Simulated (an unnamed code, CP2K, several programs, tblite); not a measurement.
Energy against volume for AgTlTe₂, ordered on the zincblende lattice (P-4m2) with 4 atoms a cell, at fixed shape and fractional coordinates, computed by several methods (PBE and r2SCAN, where shown, with plane waves in the unnamed code); the cell shown is that of r2SCAN. With free coordinates or axes held, a curve is too stiff, and on another method's shape its minimum isn't the method's own volume. The symmetry is P-4m2 (No. 115, tetragonal); conventional cell a = 4.666 Å, c = 6.490 Å, 35.32 Å³ an atom. Around Ag lie 4 Te at 2.78 Å; around Te lie 2 Ag at 2.78 Å and 2 Tl at 2.91 Å; around Tl lie 4 Te at 2.91 Å. These are computed values for a spin-unpolarised cell that may be hypothetical; none is a measurement. Energies count from each curve's lowest point; fits are third-order Birch-Murnaghan.

```cif
data_structure
_symmetry_space_group_name_H-M 'P 1'
_symmetry_Int_Tables_number 1
_cell_length_a 4.6658
_cell_length_b 4.6658
_cell_length_c 6.4901
_cell_angle_alpha 90.000
_cell_angle_beta 90.000
_cell_angle_gamma 90.000
_cell_volume 141.28
loop_
_atom_site_label
_atom_site_type_symbol
_atom_site_fract_x
_atom_site_fract_y
_atom_site_fract_z
_atom_site_occupancy
Ag1 Ag 0.00000 0.00000 0.00000 1
Te1 Te 0.00000 0.50000 0.23164 1
Tl1 Tl 0.50000 0.50000 0.50000 1
Te2 Te 0.50000 0.00000 0.76836 1
```

Task: GFN1-xTB (tblite), on the shape of the cell shown, as a cluster of 32 atoms at the zone centre, gives

| V (Å³/atom) | E (meV/atom) |
| --- | --- |
| 31.083 | 131.63 |
| 33.202 | 34.17 |
| 35.321 | 0.00 |
| 37.440 | 9.92 |
| 39.560 | 51.20 |

What equilibrium volume and bulk modulus follow?

Result: V₀ = 35.80 Å³ an atom and B₀ = 52 GPa.

light PBE (260 eV, its own mesh), on the shape of the cell shown:
```tsv
V (Å³/atom)	E (meV/atom)
32.495	127.51
33.908	107.86
35.321	36.07
36.734	12.67
38.147	0.00
39.560	16.48
```
The points scatter about a smooth fit, as a low cutoff and a light mesh can make them, so no fit is quoted.

PBE, on the shape of its own relaxed cell:
```csv
V (Å³/atom),E (meV/atom)
34.241,16.44
35.334,4.12
36.427,0.00
37.520,2.71
38.613,11.08
```
V₀ = 36.51 Å³ an atom and B₀ = 33 GPa.

PBE/SZV (CP2K), on the shape of the cell shown:
```csv
V (Å³/atom),E (meV/atom)
31.083,268.18
33.202,130.77
35.321,50.14
37.440,10.30
39.560,0.00
```
The lowest point is an end point, so the minimum isn't bracketed.

GFN2-xTB (tblite), on the shape of the cell shown, as a cluster of 32 atoms at the zone centre:
```
V (Å³/atom)  E (meV/atom)
     31.083        342.84
     33.202        193.41
     35.321         88.73
     37.440         27.38
     39.560          0.00
```
The lowest point is an end point, so the minimum isn't bracketed.

Wall time of the runs, where recorded: PBE single point in the unnamed code (11 runs, 4 atoms), 0.84 to 4.4 s each on 2 threads. They ran on Arm Neoverse V1. The times give a sense of scale. The hosts were shared, and the unnamed code was a development build.
